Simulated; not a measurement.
**Ba: a line through an energy map**

Computed with an electronic-structure code (DFT PBE, scalar-relativistic, plane waves, PAW, unless a step's input says otherwise).

**1. The starting structure**

The structure is cubic, space group Fm-3m (No. 225). Conventional cell: a = 6.345 Å, b = 6.345 Å, c = 6.345 Å, α = 90.00°, β = 90.00°, γ = 90.00°. Ba (site symmetry m-3m) is surrounded by 12 Ba at 4.49 Å.

Structure file:

```
Ba
1.0
     0.00000    3.17233    3.17233
     3.17233    0.00000    3.17233
     3.17233    3.17233    0.00000
Ba
1
Direct
  0.00000 0.00000 0.00000
```

It goes back to a database entry, which need not be the stable form.

This cell was relaxed beforehand with the same method: volume 63.85 Å³/atom, gap on the mesh none (metal).

**2. What is varied**

The energy is mapped over volume and the cell's shape.

First coordinate, volume per atom: 7 values from 58.74 to 68.96 Å³. Second coordinate, c/a of the conventional cell: 9 values from 0.629 to 1.167.

Nothing else is relaxed (symmetry fixes all fractional coordinates). Energies count from the relaxed crystal. Points are written as (first, second).

**3. Point (67.26 Å³, 0.629)**

input.yaml reads:

```yaml
crystal:
  lattice:
    - [0.0, 3.7667845023, 2.3700608088]
    - [3.7667845023, 0.0, 2.3700608088]
    - [3.7667845023, 3.7667845023, 0.0]
  atoms:
    - { symbol: Ba, position: [0.0, 0.0, 0.0] }
basis:
  ecutwfc: 420
kpoints:
  mp_grid: { grid: [14, 14, 14] }
hamiltonian:
  xc: pbe
scf:
  occupations: { method: gaussian, width: 0.15 }
output:
  forces: true
  stress: true
  eigenvalues: true
  write_density: true
  write_potential: true
  elf: true
  volumetric_format: npy
```

Run with:

```sh
dft run input.yaml --threads 1 --pin off --max-ram 2048MiB --backend cpu --events-out ev --progress --plain --runs-dir out
```

**Question.** How long does this run take on 1 thread of AMD EPYC 7R43 (Zen 3), shared host, and how much memory does it need?

About 11 s, with a peak of 0.56 GiB.
